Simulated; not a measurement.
# 128-atom supercell of diamond C, part 2 of 3

unnamed code, PAW.

## 3. HSE06 single point

Input file in.yaml:

```yaml
crystal:
  lattice:
    - [0.000000, 7.107488, 7.107488]
    - [7.107488, 0.000000, 7.107488]
    - [7.107488, 7.107488, 0.000000]
  atoms:
    - { symbol: C, position: [0.999940, 0.999940, 0.999940] }
    - { symbol: C, position: [0.499940, 0.999940, 0.999940] }
    - { symbol: C, position: [0.999940, 0.499940, 0.999940] }
    - { symbol: C, position: [0.999940, 0.999940, 0.499940] }
    - { symbol: C, position: [0.249940, 0.249940, 0.249940] }
    - { symbol: C, position: [0.499940, 0.499940, 0.999940] }
    - { symbol: C, position: [0.499940, 0.999940, 0.499940] }
    - { symbol: C, position: [0.749940, 0.249940, 0.249940] }
    - { symbol: C, position: [0.999940, 0.499940, 0.499940] }
    - { symbol: C, position: [0.249940, 0.749940, 0.249940] }
    - { symbol: C, position: [0.249940, 0.249940, 0.749940] }
    - { symbol: C, position: [0.499940, 0.499940, 0.499940] }
    - { symbol: C, position: [0.749940, 0.749940, 0.249940] }
    - { symbol: C, position: [0.749940, 0.249940, 0.749940] }
    - { symbol: C, position: [0.249940, 0.749940, 0.749940] }
    - { symbol: C, position: [0.749940, 0.749940, 0.749940] }
    - { symbol: C, position: [0.062560, 0.062560, 0.062560] }
    - { symbol: C, position: [0.562560, 0.062560, 0.062560] }
    - { symbol: C, position: [0.062560, 0.562560, 0.062560] }
    - { symbol: C, position: [0.062560, 0.062560, 0.562560] }
    - { symbol: C, position: [0.312560, 0.312560, 0.312560] }
    - { symbol: C, position: [0.562560, 0.562560, 0.062560] }
    - { symbol: C, position: [0.562560, 0.062560, 0.562560] }
    - { symbol: C, position: [0.812560, 0.312560, 0.312560] }
    - { symbol: C, position: [0.062560, 0.562560, 0.562560] }
    - { symbol: C, position: [0.312560, 0.812560, 0.312560] }
    - { symbol: C, position: [0.312560, 0.312560, 0.812560] }
    - { symbol: C, position: [0.562560, 0.562560, 0.562560] }
    - { symbol: C, position: [0.812560, 0.812560, 0.312560] }
    - { symbol: C, position: [0.812560, 0.312560, 0.812560] }
    - { symbol: C, position: [0.312560, 0.812560, 0.812560] }
    - { symbol: C, position: [0.812560, 0.812560, 0.812560] }
    - { symbol: C, position: [0.999940, 0.999940, 0.249940] }
    - { symbol: C, position: [0.249940, 0.249940, 0.999940] }
    - { symbol: C, position: [0.499940, 0.999940, 0.249940] }
    - { symbol: C, position: [0.749940, 0.249940, 0.999940] }
    - { symbol: C, position: [0.999940, 0.499940, 0.249940] }
    - { symbol: C, position: [0.249940, 0.749940, 0.999940] }
    - { symbol: C, position: [0.999940, 0.999940, 0.749940] }
    - { symbol: C, position: [0.249940, 0.249940, 0.499940] }
    - { symbol: C, position: [0.499940, 0.499940, 0.249940] }
    - { symbol: C, position: [0.749940, 0.749940, 0.999940] }
    - { symbol: C, position: [0.499940, 0.999940, 0.749940] }
    - { symbol: C, position: [0.749940, 0.249940, 0.499940] }
    - { symbol: C, position: [0.999940, 0.499940, 0.749940] }
    - { symbol: C, position: [0.249940, 0.749940, 0.499940] }
    - { symbol: C, position: [0.499940, 0.499940, 0.749940] }
    - { symbol: C, position: [0.749940, 0.749940, 0.499940] }
    - { symbol: C, position: [0.062560, 0.062560, 0.312560] }
    - { symbol: C, position: [0.312560, 0.312560, 0.062560] }
    - { symbol: C, position: [0.562560, 0.062560, 0.312560] }
    - { symbol: C, position: [0.812560, 0.312560, 0.062560] }
    - { symbol: C, position: [0.062560, 0.562560, 0.312560] }
    - { symbol: C, position: [0.312560, 0.812560, 0.062560] }
    - { symbol: C, position: [0.062560, 0.062560, 0.812560] }
    - { symbol: C, position: [0.312560, 0.312560, 0.562560] }
    - { symbol: C, position: [0.562560, 0.562560, 0.312560] }
    - { symbol: C, position: [0.812560, 0.812560, 0.062560] }
    - { symbol: C, position: [0.562560, 0.062560, 0.812560] }
    - { symbol: C, position: [0.812560, 0.312560, 0.562560] }
    - { symbol: C, position: [0.062560, 0.562560, 0.812560] }
    - { symbol: C, position: [0.312560, 0.812560, 0.562560] }
    - { symbol: C, position: [0.562560, 0.562560, 0.812560] }
    - { symbol: C, position: [0.812560, 0.812560, 0.562560] }
    - { symbol: C, position: [0.999940, 0.249940, 0.999940] }
    - { symbol: C, position: [0.249940, 0.999940, 0.249940] }
    - { symbol: C, position: [0.499940, 0.249940, 0.999940] }
    - { symbol: C, position: [0.749940, 0.999940, 0.249940] }
    - { symbol: C, position: [0.999940, 0.749940, 0.999940] }
    - { symbol: C, position: [0.999940, 0.249940, 0.499940] }
    - { symbol: C, position: [0.249940, 0.499940, 0.249940] }
    - { symbol: C, position: [0.499940, 0.749940, 0.999940] }
    - { symbol: C, position: [0.249940, 0.999940, 0.749940] }
    - { symbol: C, position: [0.499940, 0.249940, 0.499940] }
    - { symbol: C, position: [0.749940, 0.499940, 0.249940] }
    - { symbol: C, position: [0.749940, 0.999940, 0.749940] }
    - { symbol: C, position: [0.999940, 0.749940, 0.499940] }
    - { symbol: C, position: [0.249940, 0.499940, 0.749940] }
    - { symbol: C, position: [0.499940, 0.749940, 0.499940] }
    - { symbol: C, position: [0.749940, 0.499940, 0.749940] }
    - { symbol: C, position: [0.062560, 0.312560, 0.062560] }
    - { symbol: C, position: [0.312560, 0.062560, 0.312560] }
    - { symbol: C, position: [0.562560, 0.312560, 0.062560] }
    - { symbol: C, position: [0.812560, 0.062560, 0.312560] }
    - { symbol: C, position: [0.062560, 0.812560, 0.062560] }
    - { symbol: C, position: [0.062560, 0.312560, 0.562560] }
    - { symbol: C, position: [0.312560, 0.562560, 0.312560] }
    - { symbol: C, position: [0.562560, 0.812560, 0.062560] }
    - { symbol: C, position: [0.312560, 0.062560, 0.812560] }
    - { symbol: C, position: [0.562560, 0.312560, 0.562560] }
    - { symbol: C, position: [0.812560, 0.562560, 0.312560] }
    - { symbol: C, position: [0.812560, 0.062560, 0.812560] }
    - { symbol: C, position: [0.062560, 0.812560, 0.562560] }
    - { symbol: C, position: [0.312560, 0.562560, 0.812560] }
    - { symbol: C, position: [0.562560, 0.812560, 0.562560] }
    - { symbol: C, position: [0.812560, 0.562560, 0.812560] }
    - { symbol: C, position: [0.249940, 0.999940, 0.999940] }
    - { symbol: C, position: [0.749940, 0.999940, 0.999940] }
    - { symbol: C, position: [0.999940, 0.249940, 0.249940] }
    - { symbol: C, position: [0.249940, 0.499940, 0.999940] }
    - { symbol: C, position: [0.249940, 0.999940, 0.499940] }
    - { symbol: C, position: [0.499940, 0.249940, 0.249940] }
    - { symbol: C, position: [0.749940, 0.499940, 0.999940] }
    - { symbol: C, position: [0.749940, 0.999940, 0.499940] }
    - { symbol: C, position: [0.999940, 0.749940, 0.249940] }
    - { symbol: C, position: [0.999940, 0.249940, 0.749940] }
    - { symbol: C, position: [0.249940, 0.499940, 0.499940] }
    - { symbol: C, position: [0.499940, 0.749940, 0.249940] }
    - { symbol: C, position: [0.499940, 0.249940, 0.749940] }
    - { symbol: C, position: [0.749940, 0.499940, 0.499940] }
    - { symbol: C, position: [0.999940, 0.749940, 0.749940] }
    - { symbol: C, position: [0.499940, 0.749940, 0.749940] }
    - { symbol: C, position: [0.312560, 0.062560, 0.062560] }
    - { symbol: C, position: [0.812560, 0.062560, 0.062560] }
    - { symbol: C, position: [0.062560, 0.312560, 0.312560] }
    - { symbol: C, position: [0.312560, 0.562560, 0.062560] }
    - { symbol: C, position: [0.312560, 0.062560, 0.562560] }
    - { symbol: C, position: [0.562560, 0.312560, 0.312560] }
    - { symbol: C, position: [0.812560, 0.562560, 0.062560] }
    - { symbol: C, position: [0.812560, 0.062560, 0.562560] }
    - { symbol: C, position: [0.062560, 0.812560, 0.312560] }
    - { symbol: C, position: [0.062560, 0.312560, 0.812560] }
    - { symbol: C, position: [0.312560, 0.562560, 0.562560] }
    - { symbol: C, position: [0.562560, 0.812560, 0.312560] }
    - { symbol: C, position: [0.562560, 0.312560, 0.812560] }
    - { symbol: C, position: [0.812560, 0.562560, 0.562560] }
    - { symbol: C, position: [0.062560, 0.812560, 0.812560] }
    - { symbol: C, position: [0.562560, 0.812560, 0.812560] }
kpoints:
  mp_grid: { grid: [1, 1, 1] }
hamiltonian:
  xc: hse06
scf:
  occupations: { method: fermi_dirac, width: 0.01 }
output:
  forces: true
  eigenvalues: true
  populations: true
  eigenstates: { kpoints: [[0, 0, 0]], e_range: [-6.0, 6.0], localisation: true }
```

The program printed:

```text
Pseudopotentials: kind: paw
Functional definition: HSE06
  parameter a = 0.25
  parameter omega = 0.11/bohr
  exchange = pbe_x - a*pbe_x_sr(omega) + a*exact_x_sr(omega)
  correlation = pbe_c
Crystal: 128 atoms, lattice volume = 718.089 Å³
Basis set: ecut = 420 eV, 14163 PW (Γ), exchange–correlation on 144×144×144 points (8 copies of the dense FFT grid, shifted against one another)
Bands: 384, of which v1, the nominal top of the filled ones, is band 256 counted from 1 (255 counted from 0)
Symmetry: 768 space group operations
Space group: R-3m (ITA 166), of the structure as read, at distance tolerance 9.0e-5 Å
k-points: 1
Non-local potential: C, projectors of the file, l = 0: 2, l = 1: 2, l = 2: 1
PAW form: soft (Blöchl's): semilocal exchange-correlation on the pseudo side does not see the compensation charge
PAW frozen core: C, regenerated for the run's functional, and the local potential with it (the file was generated under x = pbe(κ = 0.804, μ = 0.2195149727645171), c = pbe(β = 0.06672455060314922))
PAW one-centre angular grid: C, 110 points (default); XC on 64 Gauss nodes
Initial density: superposition of atomic densities (neutral atoms: chi_scale 0, normalization atom), corrected by the library's trained network
Initial wavefunctions: pseudopotential atomic-orbital guess
Functional: x = pbe(κ = 0.804, μ = 0.2195149727645171), c = pbe(β = 0.06672455060314922), warm-up for x = pbe(κ = 0.804, μ = 0.2195149727645171) + 0.25 (exact − pbe) at short range (hse, ω = 0.20786987370883472 Å⁻¹), c = pbe(β = 0.06672455060314922); HSE06 as pw.x's `hse` composes it (authors' and Libxc's form: `xc: wpbeh`)
SCF iter   1: F=—  HF=-32094.682267 eV  |F-HF|=—  |Δ(HF+E_count)|=         —  Δρ=3.36e-3  dr2=5.75e-2  ethr=1.77e-3  ⟨swp⟩=20.0  Hψ=1909  notcnv=0
preconditioner: auto → none  [insulator: Δε(μ)=4.427 eV  Ē_g=17.264 eV  σ=0.010 eV  W_gap=1.00  n_scr=180 (ndim 8)  ℏωp=31.4 eV  f_vac=0.000  D(μ)=0.00/eV (n_scr^D=0)]
SCF iter   2: F=—  HF=-32094.670056 eV  |F-HF|=—  |Δ(HF+E_count)|=   1.22e-2  Δρ=1.32e-3  dr2=8.40e-3  ethr=1.12e-5  ⟨swp⟩=6.0  Hψ=1035  notcnv=0  defer=29
iter 3 solved again at ethr=3.11e-9 eV; its pass at ethr=1.64e-6 eV (dr2=1.59e-5 eV) is discarded
SCF iter   3: F=-32094.669528 eV  HF=-32094.669468 eV  |F-HF|=6.02e-5  |Δ(HF+E_count)|=   5.89e-4  Δρ=1.15e-4  dr2=1.62e-5  ethr=3.11e-9  ⟨swp⟩=6.0  Hψ=2027  notcnv=0  defer=18
SCF 1 stopped early in 3 iterations: F = -32094.669528 eV  dr2 = 1.62e-5
Initial density: handed on by an earlier stage of this run
Initial wavefunctions: those handed on with the density
Functional: x = pbe(κ = 0.804, μ = 0.2195149727645171) + 0.25 (exact − pbe) at short range (hse, ω = 0.20786987370883472 Å⁻¹), c = pbe(β = 0.06672455060314922); HSE06 as pw.x's `hse` composes it (authors' and Libxc's form: `xc: wpbeh`)
Exchange kernel: α = 0.2500, screened, ω = 0.2079 Å⁻¹, Wigner–Seitz truncation, v(0) = 860.9570 eV·Å³, q-mesh 1×1×1, nearest image of the exchange supercell L = 10.05 Å, pair-density grid 48×48×48, without the augmentation charges, whose exchange is taken in its separable form (sized by the pseudopotential files, 60×60×60 at the most), smooth part of the exchange summed in real space on grids 48×4 [...]
Frozen-core exchange: fock
SCF iter   1: F=—  HF=-32104.714866 eV  |F-HF|=—  |Δ(HF+E_count)|=         —  Δρ=1.03e-2  dr2=3.21e-1  ethr=3.17e-8  ⟨swp⟩=14.0  Hψ=2427  notcnv=0
preconditioner: auto → none  [insulator: Δε(μ)=5.624 eV  Ē_g=19.551 eV  σ=0.010 eV  W_gap=1.00  n_scr=180 (ndim 8)  ℏωp=31.4 eV  f_vac=0.000  D(μ)=0.00/eV (n_scr^D=0)]
SCF iter   2: F=—  HF=-32104.587949 eV  |F-HF|=—  |Δ(HF+E_count)|=   1.27e-1  Δρ=4.34e-3  dr2=5.16e-2  ethr=3.17e-8  ⟨swp⟩=5.0  Hψ=1420  notcnv=0
SCF iter   3: F=—  HF=-32104.694121 eV  |F-HF|=—  |Δ(HF+E_count)|=   1.06e-1  Δρ=9.81e-4  dr2=2.04e-3  ethr=3.17e-8  ⟨swp⟩=5.0  Hψ=1449  notcnv=0
SCF iter   4: F=—  HF=-32104.693388 eV  |F-HF|=—  |Δ(HF+E_count)|=   7.33e-4  Δρ=1.72e-4  dr2=1.68e-4  ethr=3.17e-8  ⟨swp⟩=3.0  Hψ=913  notcnv=0
SCF iter   5: F=-32104.694625 eV  HF=-32104.694643 eV  |F-HF|=1.82e-5  |Δ(HF+E_count)|=   1.25e-3  Δρ=8.62e-5  dr2=3.28e-5  ethr=1.27e-8  ⟨swp⟩=5.0  Hψ=999  notcnv=0
SCF 2 stopped early in 5 iterations: F = -32104.694625 eV  dr2 = 3.28e-5
  Residual-converged pass: ⟨swp⟩=3.0  Hψ=875  notcnv=0  max |occ|·‖R‖ = 6.0e-6 eV (tolerance 6.7e-6 eV)  dr2=3.27e-5  dr2_onsite=2.26e-7  max |Δocc| = 0.0e0
hybrid outer 1: dexx = +1.410e-1 eV, tail = 8.53e-5 eV
SCF iter   1: F=—  HF=-32104.694740 eV  |F-HF|=—  |Δ(HF+E_count)|=         —  Δρ=6.42e-6  dr2=9.04e-8  ethr=8.33e-8  ⟨swp⟩=11.0  Hψ=1013  notcnv=0
preconditioner: auto → none  [insulator: Δε(μ)=5.679 eV  Ē_g=19.568 eV  σ=0.010 eV  W_gap=1.00  n_scr=180 (ndim 8)  ℏωp=31.4 eV  f_vac=0.000  D(μ)=0.00/eV (n_scr^D=0)]
SCF iter   2: F=-32104.694741 eV  HF=-32104.694741 eV  |F-HF|=4.37e-9  |Δ(HF+E_count)|=   7.90e-7  Δρ=3.23e-6  dr2=1.41e-8  ethr=9.35e-12  ⟨swp⟩=6.0  Hψ=1279  notcnv=0  defer=10
SCF 3 converged in 2 iterations: F = -32104.694741 eV  dr2 = 1.41e-8
  Residual-converged pass: ⟨swp⟩=2.0  Hψ=472  notcnv=0  max |occ|·‖R‖ = 3.5e-6 eV (tolerance 3.6e-6 eV)  dr2=1.41e-8  dr2_onsite=1.68e-9  max |Δocc| = 0.0e0
[... from here the SCF cycle lines were not kept, up to the last twenty ...]
hybrid outer 2: dexx = +5.429e-7 eV, tail = 3.20e-8 eV, Δε = 9.71e-4 eV (about 3.68e-5 eV left of the loop's levels), ΔF = 5.07e-6 eV/Å (tail 5.67e-5)
NSCF: frozen V_eff on 1 k-points
hybrid SCF converged: 2 outer / 7 inner (+3 warm-up), last move |dexx| = 5.43e-7 eV, tail = 3.20e-8 eV
Stability not checked: this state was not tested for a lower state beside it, because the functional holds exact exchange (a hybrid, or Hartree-Fock), whose exchange loop this test does not read (fock_operator; see scf.lower_state_search)
Free energy (F): -32104.694741 eV
Harris-Foulkes:  -32104.694741 eV  (|F-HF|=4.37e-9)
Internal energy: -32104.694741 eV  (E = F + TS)
E sigma→0 (E₀):  -32104.694741 eV
Fermi energy:    15.778317 eV
--- Per-component energies (eV) ---
  E_band       = 1544.643091
  E_kinetic    = 11865.109475
  E_local      = -7706.209725  (includes V_loc(G=0)·N_el)
  E_nonlocal   = 3346.228645
  E_hartree    = 1697.455686
  E_xc         = -5058.955924
  E_vxc        = -6216.596074  (∫ρ·V_xc dr)
  E_exx        = -1176.475762  (= α·E_x^exact, valence–valence)
  E_paw        = -12718.701454  (= ΣΔE_a)
  E_vpaw       = -785.853317  (= ΣTr[D̂ρ^β])
  E_aug_tail   = 0.001030  (compensation charges beyond the density's cutoff)
  E_ewald      = -22350.942777
  E_core_change = -2.203936  (= ΣΔE_core)
  E_smearing   = -0.000000  (= −TS)
  E_closure    = 0.000000  (closes the sum)
  Σ components = -32104.694741   (vs F -32104.694741, Δ=-3.64e-12)
--- Forces (eV/Å), atoms counted from 1 ---
  atom   1  C      0.07236345     0.07236345     0.07236345
  atom   2  C      0.07236345     0.07236345     0.07236345
[... 14 atoms left out ...]
  atom  17  C     -0.07236345    -0.07236345    -0.07236345
[... 4 atoms left out ...]
  atom  22  C     -0.07236345    -0.07236345    -0.07236345
[... 2 atoms left out ...]
  atom  25  C     -0.07236345    -0.07236345    -0.07236345
  atom  26  C     -0.07236345    -0.07236345    -0.07236345
[... 1 atom left out ...]
  atom  28  C     -0.07236345    -0.07236345    -0.07236345
  atom  29  C     -0.07236345    -0.07236345    -0.07236345
[... 65 atoms left out ...]
  atom  95  C     -0.07236345    -0.07236345    -0.07236345
[... 28 atoms left out ...]
  atom 124  C     -0.07236345    -0.07236345    -0.07236345
[... 4 atoms left out ...]
  max |Σ_I F_I| component: 6.20e-15 eV/Å
--- Band table (eV) ---
  k-point 0: bands = [... 244 lower levels ..., "10.9749", "10.9749", "10.9749", "11.0244", "11.0244", "11.0244", "11.0244", "11.0244", "11.0244", "12.8596", "12.8596", "12.9476", "18.6269", "18.6269", "18.6269", "18.6269", "18.6269", "18.6269", "18.8620", "18.8620", "18.8620", "18.8779", "18.8779", "18.8779", ... 116 higher levels ...]
--- Löwdin populations: 128 sites ---
  site symbol       q [e]
     0      C      3.9859
     1      C      3.9859
[... 126 atoms left out ...]
  spilling = 0.003519 (of n_electrons = 512.000000)
```

It took 3.8 min on 7 threads, shared host; peak memory 5.4 GiB.

Top filled level 12.948 eV, lowest empty level 18.627 eV: 5.68 eV apart at the Γ point alone.

Frontier states and how far they spread:

```csv
level (eV),spin,filling,atoms sharing it,main element,its share,largest atom
-0.09,both,2.00,128.0,C,1.00,–
0.00,both,2.00,128.0,C,1.00,–
5.68,both,0.00,121.1,C,1.00,–
5.68,both,0.00,121.6,C,1.00,–
5.68,both,0.00,121.9,C,1.00,–
5.68,both,0.00,122.2,C,1.00,–
5.68,both,0.00,124.0,C,1.00,–
5.68,both,0.00,124.1,C,1.00,–
```


(Continued in part 3 of 3.)
